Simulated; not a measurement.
# CoSi4N: from a guess to a relaxed structure, part 3 of 3

Where does this trial cell of CoSi4N go when cell and atoms are let free?

DFT PBE, scalar-relativistic, plane waves, PAW. The steps go on from the part before.

**4. Relaxation on the finer mesh**

The end of the coarse run is made exact in the group found at a tolerance of 0.06 Å and reduced to its primitive cell. The moments had died out, so spin is switched off.

Input file input.yaml:

```yaml
crystal:
  lattice:
    - [5.26768972, 0.0, 0.0]
    - [-2.63384486, 4.5619531168, 0.0]
    - [0.0, 0.0, 4.2864349526]
  atoms:
    - { symbol: Co, position: [0.3333333333, 0.6666666667, 0.5] }
    - { symbol: Si, position: [0.8558024633, 0.1441975367, 0.5] }
    - { symbol: Si, position: [0.8558024633, 0.7116049265, 0.5] }
    - { symbol: Si, position: [0.2883950735, 0.1441975367, 0.5] }
    - { symbol: Si, position: [0.3333333333, 0.6666666667, 0.0] }
    - { symbol: "N", position: [0.6666666667, 0.3333333333, 0.5] }
basis:
  ecutwfc: 420
kpoints:
  mp_grid: { grid: [12, 12, 10] }
hamiltonian:
  xc: pbe
scf:
  occupations: { method: gaussian, width: 0.1 }
output:
  forces: true
  stress: true
  eigenvalues: true
relax:
  adjacent_minimum: "off"
  f_tol: 0.01
  max_steps: 80
  cell: { stress_tol: 0.05 }
```

The run is started by

```sh
> dft run input.yaml --threads 1 --pin off --max-ram 2560MiB --backend cpu --events-out ev --progress --plain --runs-dir out
```

Standard output:

```text
Warning: RAYON_NUM_THREADS=1 ignored (pool sized by the plan → 1); use --threads N
Engine: dft, x86_64-unknown-linux-gnu
Pseudopotentials: kind: paw
Pseudopotential: Co, paw, valence charge 17, recommended cutoff 420 eV (normal), Co.paw
Pseudopotential: Si, paw, valence charge 4, recommended cutoff 420 eV (normal), Si.paw
Pseudopotential: N, paw, valence charge 5, recommended cutoff 420 eV (normal), N.paw
Functional definition: PBE
  parameter kappa = 0.804
  parameter beta = 0.06672455060314922
  exchange = pbe_x(kappa = kappa, mu = beta*pi^2/3)
  correlation = pbe_c(beta = beta)
Crystal: 6 atoms, lattice volume = 103.007 Å³
Basis set: ecut = 420 eV, 1989 PW (Γ), exchange–correlation on 72×72×60 points (8 copies of the dense FFT grid, shifted against one another)
Bands: 25, of which v1, the nominal top of the filled ones, is band 19 counted from 1 (18 counted from 0)
Symmetry: 12 space group operations
Space group: P-6m2 (ITA 187), of the structure as read, at distance tolerance 4.7e-5 Å
k-points: 114 of 1440 (time reversal used)
Non-local potential: Co, projectors of the file, l = 0: 3, l = 1: 2, l = 2: 3, l = 3: 1
Non-local potential: Si, projectors of the file, l = 0: 2, l = 1: 2, l = 2: 2
Non-local potential: N, projectors of the file, l = 0: 2, l = 1: 2, l = 2: 1
PAW form: soft (Blöchl's): semilocal exchange-correlation on the pseudo side does not see the compensation charge
PAW one-centre angular grid: Co, 590 points (default); XC on 64 Gauss nodes
PAW one-centre angular grid: Si, 110 points (default); XC on 64 Gauss nodes
PAW one-centre angular grid: N, 110 points (default); XC on 64 Gauss nodes
Initial density: superposition of atomic densities (neutral atoms: chi_scale 0, normalization atom), corrected by the library's trained network
Initial wavefunctions: pseudopotential atomic-orbital guess
Functional: x = pbe(κ = 0.804, μ = 0.2195149727645171), c = pbe(β = 0.06672455060314922)
SCF iter   1: F=—  HF=-8050.528489 eV  |F-HF|=—  |Δ(HF+E_count)|=         —  Δρ=1.34e-2  dr2=2.36e-1  ethr=1.77e-3  ⟨swp⟩=6.4  Hψ=14972  notcnv=0
preconditioner: auto → LDOS  [metal: Δε(μ)=0.005 eV  Ē_g=7.319 eV  σ=0.100 eV  W_gap=0.03  n_scr=20 (ndim 8)  ℏωp=20.0 eV  f_vac=0.013  D(μ)=2.41/eV (n_scr^D=20)  β→1.0]
SCF iter   2: F=—  HF=-8050.481496 eV  |F-HF|=—  |Δ(HF+E_count)|=   4.70e-2  Δρ=1.33e-2  dr2=1.46e-1  ethr=6.21e-4  ⟨swp⟩=3.0  Hψ=5679  notcnv=0  defer=140
SCF iter   3: F=—  HF=-8050.470170 eV  |F-HF|=—  |Δ(HF+E_count)|=   1.13e-2  Δρ=7.39e-3  dr2=3.60e-2  ethr=3.85e-4  ⟨swp⟩=2.0  Hψ=4032  notcnv=0  defer=140
SCF iter   4: F=—  HF=-8050.467618 eV  |F-HF|=—  |Δ(HF+E_count)|=   2.55e-3  Δρ=7.65e-4  dr2=5.84e-4  ethr=9.47e-5  ⟨swp⟩=2.1  Hψ=3530  notcnv=0  defer=140
SCF iter   5: F=—  HF=-8050.467655 eV  |F-HF|=—  |Δ(HF+E_count)|=   3.78e-5  Δρ=3.96e-4  dr2=1.28e-4  ethr=1.54e-6  ⟨swp⟩=1.7  Hψ=3538  notcnv=0  defer=140
SCF iter   6: F=—  HF=-8050.467655 eV  |F-HF|=—  |Δ(HF+E_count)|=   3.48e-7  Δρ=3.60e-5  dr2=1.21e-6  ethr=3.38e-7  ⟨swp⟩=2.5  Hψ=4027  notcnv=0  defer=140
SCF iter   7: F=—  HF=-8050.467796 eV  |F-HF|=—  |Δ(HF+E_count)|=   1.41e-4  Δρ=1.60e-5  dr2=1.69e-7  ethr=3.17e-9  ⟨swp⟩=2.0  Hψ=4540  notcnv=0  defer=140
SCF iter   8: F=-8050.467796 eV  HF=-8050.467796 eV  |F-HF|=2.08e-9  |Δ(HF+E_count)|=   5.11e-8  Δρ=1.36e-6  dr2=2.11e-9  ethr=2.63e-10  ⟨swp⟩=9.2  Hψ=12386  notcnv=0
SCF 1 converged in 8 iterations: F = -8050.467796 eV  dr2 = 2.11e-9
relax step   1: F+E_penalty+E_count = -8050.46779591 eV  Δ(F+E_penalty+E_count) = +0.000e0 eV  max|allowed force component| = 5.337e-2 eV/Å  Δτ_max = 0.0000 Å  P = -0.045 GPa  Ω = 103.007 Å³  (8 SCF iters, dr2 threshold 1.00e-7 eV, accepted)
Crystal: 6 atoms, lattice volume = 103.009 Å³
Initial density: handed on by an earlier stage of this run
Initial wavefunctions: those handed on with the density
iter 1 solved again at ethr=1.24e-7 eV; its pass at ethr=3.10e-3 eV (dr2=4.72e-5 eV) is discarded
SCF iter   1: F=—  HF=-8050.467900 eV  |F-HF|=—  |Δ(HF+E_count)|=         —  Δρ=1.90e-4  dr2=5.58e-5  ethr=1.24e-7  ⟨swp⟩=2.1  Hψ=14958  notcnv=0
preconditioner: auto → LDOS  [metal: Δε(μ)=0.002 eV  Ē_g=7.355 eV  σ=0.100 eV  W_gap=0.01  n_scr=20 (ndim 8)  ℏωp=20.0 eV  f_vac=0.016  D(μ)=2.33/eV (n_scr^D=20)  β→1.0]
SCF iter   2: F=—  HF=-8050.468017 eV  |F-HF|=—  |Δ(HF+E_count)|=   1.17e-4  Δρ=6.22e-5  dr2=4.29e-6  ethr=1.24e-7  ⟨swp⟩=2.0  Hψ=4438  notcnv=0
SCF iter   3: F=—  HF=-8050.468016 eV  |F-HF|=—  |Δ(HF+E_count)|=   6.73e-7  Δρ=2.31e-5  dr2=4.11e-7  ethr=1.13e-8  ⟨swp⟩=2.0  Hψ=4399  notcnv=0
SCF iter   4: F=—  HF=-8050.468016 eV  |F-HF|=—  |Δ(HF+E_count)|=   1.78e-8  Δρ=2.56e-5  dr2=4.50e-7  ethr=4.68e-10  ⟨swp⟩=5.1  Hψ=11928  notcnv=0
SCF iter   5: F=-8050.468016 eV  HF=-8050.468016 eV  |F-HF|=2.85e-9  |Δ(HF+E_count)|=   3.40e-8  Δρ=2.16e-6  dr2=3.52e-9  ethr=4.68e-10  ⟨swp⟩=3.0  Hψ=10187  notcnv=0
SCF 2 converged in 5 iterations: F = -8050.468016 eV  dr2 = 3.52e-9
relax step   2: F+E_penalty+E_count = -8050.46801594 eV  Δ(F+E_penalty+E_count) = -2.200e-4 eV  max|allowed force component| = 2.699e-2 eV/Å  Δτ_max = 0.0007 Å  P = -0.032 GPa  Ω = 103.009 Å³  energy of the carried Pulay correction = -1.353e-6 eV  (5 SCF iters, dr2 threshold 1.78e-7 eV, accepted)
Crystal: 6 atoms, lattice volume = 102.981 Å³
iter 1 solved again at ethr=7.06e-8 eV; its pass at ethr=3.10e-3 eV (dr2=2.68e-5 eV) is discarded
SCF iter   1: F=—  HF=-8050.467981 eV  |F-HF|=—  |Δ(HF+E_count)|=         —  Δρ=1.43e-4  dr2=3.49e-5  ethr=7.06e-8  ⟨swp⟩=2.0  Hψ=14978  notcnv=0
preconditioner: auto → LDOS  [metal: Δε(μ)=0.003 eV  Ē_g=7.357 eV  σ=0.100 eV  W_gap=0.02  n_scr=20 (ndim 8)  ℏωp=20.0 eV  f_vac=0.016  D(μ)=2.33/eV (n_scr^D=20)  β→1.0]
SCF iter   2: F=—  HF=-8050.468100 eV  |F-HF|=—  |Δ(HF+E_count)|=   1.19e-4  Δρ=7.24e-5  dr2=6.21e-6  ethr=7.06e-8  ⟨swp⟩=2.0  Hψ=4442  notcnv=0
SCF iter   3: F=—  HF=-8050.468099 eV  |F-HF|=—  |Δ(HF+E_count)|=   9.54e-7  Δρ=5.75e-5  dr2=2.22e-6  ethr=1.63e-8  ⟨swp⟩=2.0  Hψ=4415  notcnv=0
SCF iter   4: F=—  HF=-8050.468099 eV  |F-HF|=—  |Δ(HF+E_count)|=   1.53e-7  Δρ=1.70e-5  dr2=2.19e-7  ethr=5.84e-9  ⟨swp⟩=2.1  Hψ=3427  notcnv=0
SCF iter   5: F=-8050.468099 eV  HF=-8050.468099 eV  |F-HF|=8.25e-9  |Δ(HF+E_count)|=   3.33e-9  Δρ=3.92e-6  dr2=1.10e-8  ethr=1.20e-10  ⟨swp⟩=4.0  Hψ=9270  notcnv=0
SCF 3 converged in 5 iterations: F = -8050.468099 eV  dr2 = 1.10e-8
relax step   3: F+E_penalty+E_count = -8050.46809895 eV  Δ(F+E_penalty+E_count) = -8.300e-5 eV  max|allowed force component| = 5.947e-4 eV/Å  Δτ_max = 0.0007 Å  P = +0.002 GPa  Ω = 102.981 Å³  energy of the carried Pulay correction = +1.854e-5 eV  (5 SCF iters, dr2 threshold 4.55e-8 eV, accepted)
Initial wavefunctions: pseudopotential atomic-orbital guess (no wavefunctions were taken with the density)
iter 1 solved again at ethr=3.42e-6 eV; its pass at ethr=3.10e-3 eV (dr2=1.30e-3 eV) is discarded
SCF iter   1: F=—  HF=-8050.467962 eV  |F-HF|=—  |Δ(HF+E_count)|=         —  Δρ=7.43e-6  dr2=3.39e-8  ethr=3.42e-6  ⟨swp⟩=3.0  Hψ=21118  notcnv=0
eigensolver tolerance schedule: the retry pair's looser diagonalisation over-reported the residual by 38331.42 of it (diagonalisation noise at an unbounded share of the residual, at the tolerance the schedule requests for it); recorded, not acted on — ethr = c·dr2/N_el stays at c = 1.0e-1
preconditioner: auto → LDOS  [metal: Δε(μ)=0.003 eV  Ē_g=7.358 eV  σ=0.100 eV  W_gap=0.01  n_scr=20 (ndim 8)  ℏωp=20.0 eV  f_vac=0.016  D(μ)=2.33/eV (n_scr^D=20)  β→1.0]
SCF iter   2: F=—  HF=-8050.468088 eV  |F-HF|=—  |Δ(HF+E_count)|=   1.27e-4  Δρ=9.86e-6  dr2=8.68e-8  ethr=8.93e-11  ⟨swp⟩=3.5  Hψ=7320  notcnv=0
SCF iter   3: F=—  HF=-8050.468088 eV  |F-HF|=—  |Δ(HF+E_count)|=   1.42e-8  Δρ=3.71e-6  dr2=9.29e-9  ethr=8.93e-11  ⟨swp⟩=2.0  Hψ=4549  notcnv=0
SCF iter   4: F=—  HF=-8050.468088 eV  |F-HF|=—  |Δ(HF+E_count)|=   1.05e-9  Δρ=2.07e-6  dr2=3.72e-9  ethr=2.45e-11  ⟨swp⟩=2.6  Hψ=3870  notcnv=0
SCF iter   5: F=-8050.468088 eV  HF=-8050.468088 eV  |F-HF|=1.64e-11  |Δ(HF+E_count)|=  3.89e-10  Δρ=1.88e-7  dr2=2.97e-11  ethr=1.00e-12  ⟨swp⟩=4.1  Hψ=13496  notcnv=0
SCF 4 converged in 5 iterations: F = -8050.468088 eV  dr2 = 2.97e-11
relax step   4: F+E_penalty+E_count = -8050.46808841 eV  Δ(F+E_penalty+E_count) = +1.054e-5 eV  max|allowed force component| = 6.319e-4 eV/Å  Δτ_max = 0.0000 Å  P = +0.002 GPa  Ω = 102.981 Å³  stress off target by 1.53e-2 GPa  SCF on the basis re-selected at this cell (its energy is not comparable with the rows above)  (5 SCF iters)
basis re-selected at this cell: Δ(F+E_penalty+E_count) = +1.054e-5 eV, ΔP = -0.000 GPa vs the last step (what re-selecting the basis moved, of the pressure what is left beyond the Pulay correction that the steps carried, after the strain that the cell walked since its last selection, with what the two solves' SCF thresholds leave and, on support functions, any second-order correction that the steps lacked; it is no measure of the basis error at this ecutwfc). This SCF's stress stands 1.53e-2 GPa from its target on what of the cell is left free (relax.cell.stress_tol is 5.00e-2 GPa) and its largest allowed force component is 6.32e-4 eV/Å (relax.f_tol is 1.00e-2 eV/Å): within both
SCF converged after 5 iterations
Free energy (F): -8050.468088 eV
Harris-Foulkes:  -8050.468088 eV  (|F-HF|=1.64e-11)
Internal energy: -8050.456429 eV  (E = F + TS)
E sigma→0 (E₀):  -8050.462259 eV
Entropy (-TS):   -0.011659 eV (-1.943 meV/atom)
Fermi energy:    7.773159 eV
--- Per-component energies (eV) ---
  E_band       = -410.320933
  E_kinetic    = 753.747527
  E_local      = -5464.526437  (includes V_loc(G=0)·N_el)
  E_nonlocal   = 602.246599
  E_hartree    = 2343.972810
  E_xc         = -440.266574
  E_vxc        = -469.061645  (∫ρ·V_xc dr)
  E_paw        = -3694.327534  (= ΣΔE_a)
  E_vpaw       = -520.672803  (= ΣTr[D̂ρ^β])
  E_aug_tail   = 0.000191  (compensation charges beyond the density's cutoff)
  E_ewald      = -2151.303011
  E_smearing   = -0.011659  (= −TS)
  E_closure    = -0.000000  (closes the sum)
  Σ components = -8050.468088   (vs F -8050.468088, Δ=0.00e0)
--- Forces (eV/Å), atoms counted from 1 ---
  atom   1  Co     0.00000000     0.00000000     0.00000000
  atom   2  Si    -0.00054725     0.00031596    -0.00000000
  atom   3  Si    -0.00000000    -0.00063191     0.00000000
  atom   4  Si     0.00054725     0.00031596     0.00000000
  atom   5  Si     0.00000000    -0.00000000     0.00000000
  atom   6  N      0.00000000     0.00000000    -0.00000000
  max |Σ_I F_I| component: 5.55e-17 eV/Å
--- Stress (GPa, compression-positive) ---
       -0.004127      -0.000000      -0.000000
       -0.000000      -0.004127      -0.000000
        0.000000      -0.000000       0.015328
  P = ⅓ Tr σ = 0.0024 GPa (0.024 kbar)
--- Band table (eV; the first three rows and the last of 114) ---
  k-point 0: bands = ["-87.1978", "-50.7338", "-50.3949", "-50.3949", "-10.0372", "-3.2197", "-1.2471", "-1.2471", "0.0725", "2.4222", "2.4222", "2.4538", "5.5944", "5.7022", "5.7022", "6.2042", "6.3658", "6.3658", "8.3165", "8.3165", "8.8929", "9.0730", "10.0779", "10.0779", "10.4514"]
  k-point 1: bands = ["-87.1978", "-50.7340", "-50.3949", "-50.3949", "-10.0327", "-3.1837", "-1.2384", "-1.2384", "0.0549", "2.4240", "2.4571", "2.4571", "5.5919", "5.6010", "5.6010", "5.9118", "6.4091", "6.4091", "8.3669", "8.3669", "8.5128", "9.4429", "9.7783", "9.7783", "10.9482"]
  k-point 2: bands = ["-87.1977", "-50.7344", "-50.3949", "-50.3949", "-10.0208", "-3.0830", "-1.2154", "-1.2154", "-0.0177", "2.4009", "2.5552", "2.5552", "5.2609", "5.3695", "5.3695", "5.6434", "6.4852", "6.4852", "7.7707", "8.4965", "8.4965", "9.2352", "9.2352", "10.5035", "10.8916"]
  k-point 113: bands = ["-87.1975", "-50.7356", "-50.3950", "-50.3950", "-9.8742", "-3.6609", "-1.9192", "0.3739", "0.5489", "2.0072", "2.7564", "2.7997", "3.1872", "4.5791", "5.2190", "5.6688", "5.9807", "6.3350", "7.8062", "8.4941", "8.9871", "9.4067", "10.1756", "10.7332", "11.7516"]
--- Relaxed structure (3 steps of the walk, 3 accepted, 1 SCFs on fresh bases) ---
  F+E_penalty+E_count = -8050.46808841 eV   max|allowed force component| = 6.319e-4 eV/Å   (the final SCF, on the basis selected at the relaxed cell)
  cell:  # Å, volume = 102.9812 Å³
    - [5.263852492810061, -1.6953194011439327e-33, -4.660773332133922e-20]
    - [-2.6319262464050306, 4.558629980547557, 2.3303866660670734e-20]
    - [-3.792573742735208e-20, 1.056652601257856e-33, 4.291607016793967]
  atoms:
    - { symbol: Co, position: [0.33333333333333337, 0.6666666666666667, 0.5] }
    - { symbol: Si, position: [0.8559550414223639, 0.14404495857763622, 0.5] }
    - { symbol: Si, position: [0.8559550414223639, 0.7119100828447278, 0.5] }
    - { symbol: Si, position: [0.2880899171552723, 0.14404495857763622, 0.5] }
    - { symbol: Si, position: [0.33333333333333337, 0.6666666666666667, 1.1399523420606575e-34] }
    - { symbol: N, position: [0.6666666666666666, 0.3333333333333333, 0.5] }
```

Run time: 75 s. Hardware: 1 thread of INTEL XEON PLATINUM 8581C at 2.10GHz (Emerald Rapids), shared host; peak memory 0.57 GiB.

The steps of the relaxation:

| step | energy from step 1 (eV/cell) | largest force component (eV/Å) | pressure (GPa) | volume (Å³) |
| --- | --- | --- | --- | --- |
| 1 | 0.0000 | 0.0534 | -0.04 | 103.01 |
| 2 | -0.0002 | 0.0270 | -0.03 | 103.01 |
| 3 | -0.0003 | 0.0006 | 0.00 | 102.98 |
| 4 | -0.0003 | 0.0006 | 0.00 | 102.98 |

Step 1 is the start. Step 4 repeats the geometry before it on a plane-wave basis chosen anew for that cell, so its energy need not be comparable with the rows above.

|  | before | after | change |
| --- | --- | --- | --- |
| a (Å) | 5.268 | 5.264 | -0.1 % |
| b (Å) | 5.268 | 5.264 | -0.1 % |
| c (Å) | 4.286 | 4.292 | +0.1 % |
| volume (Å³/atom) | 17.17 | 17.16 | 0.0 % |
| shortest distance (Å) | 1.726 | 1.726 | 0.0 % |
| space group (0.01 Å) | P-6m2 | P-6m2 | same |

Forces and stress were held to the start's 12 operations: a distortion of lower symmetry was not tested.

**5. Changed: ecutrho_ratio 6, lower_state_search standard**

input.yaml, as its differences from that of step 4:

```diff
@@ -14,2 +14,3 @@
   ecutwfc: 420
+  ecutrho_ratio: 6
 kpoints:
@@ -20,6 +21,7 @@
   occupations: { method: gaussian, width: 0.1 }
+  lower_state_search: standard
 output:
   forces: true
+  eigenvalues: true
   stress: true
-  eigenvalues: true
 relax:
```

The run is started by

```sh
> dft run input.yaml --threads 1 --pin off --max-ram 2560MiB --backend cpu --events-out ev --progress --plain --runs-dir out
```

Standard output, shortened:

```text
Warning: RAYON_NUM_THREADS=1 ignored (pool sized by the plan → 1); use --threads N
[...]
[... 5 set-up lines as earlier in the session ...]
[...]
Crystal: 6 atoms, lattice volume = 103.007 Å³
[...]
  atoms:
    - { symbol: Co, position: [0.33333333333333337, 0.6666666666666667, 0.49999999999999994] }
    - { symbol: Si, position: [0.8559550978716215, 0.14404490212837845, 0.49999999999999994] }
    - { symbol: Si, position: [0.8559550978716215, 0.7119101957432432, 0.49999999999999994] }
    - { symbol: Si, position: [0.28808980425675673, 0.14404490212837845, 0.49999999999999994] }
    - { symbol: Si, position: [0.33333333333333337, 0.6666666666666667, 5.75941079502805e-35] }
    - { symbol: N, position: [0.6666666666666666, 0.3333333333333333, 0.49999999999999994] }
```

Wall time 75 s (1 thread of INTEL XEON PLATINUM 8581C at 2.10GHz (Emerald Rapids), shared host); peak memory 0.6 GiB.

| run | ending | energy change | pressure (GPa) | gap (eV) | force (eV/Å) | cycles | time |
| --- | --- | --- | --- | --- | --- | --- | --- |
| step 4 | converged | 0 | 0.0 | 0.00 | 0.00 | - | 75 s |
| variant | converged | 0.0 meV/atom | 0.0 | 0.00 | 0.00 | - | 75 s |

Changing the numerical grids and search for lower states leaves the energy as it was (0.0 meV/atom).

**6. What came out**

The summary covers parts 1 to 3. Changes of volume or cell count from the first structure of part 1.

| quantity | value |
| --- | --- |
| symmetry at the end (tolerance 0.05 Å) | space group P-6m2 (No. 187) |
| conventional cell | a = 5.264 Å, b = 5.264 Å, c = 4.292 Å, α = 90.00°, β = 90.00°, γ = 120.00° |
| volume | 17.16 Å³/atom |
| energy over the elements (uncorrected; H, N, O, F and Cl as molecules) | +0.49 eV/atom |
| gap on the mesh | none (metal) |

The space group P-6m2 (No. 187) is kept, and the volume per atom grows by 12.5 % from the first guess. The formation energy is positive, so the separate elements lie lower. No finished test with a distortion of lower symmetry is shown, so the end may be a saddle point. A spin-polarised run here lost its starting moments, which speaks against magnetism, though one start doesn't rule it out. Where forces pass 15 eV/Å atoms stand far too close, the PAW spheres overlap strongly and those numbers are rough. Other magnetic orders were not searched.
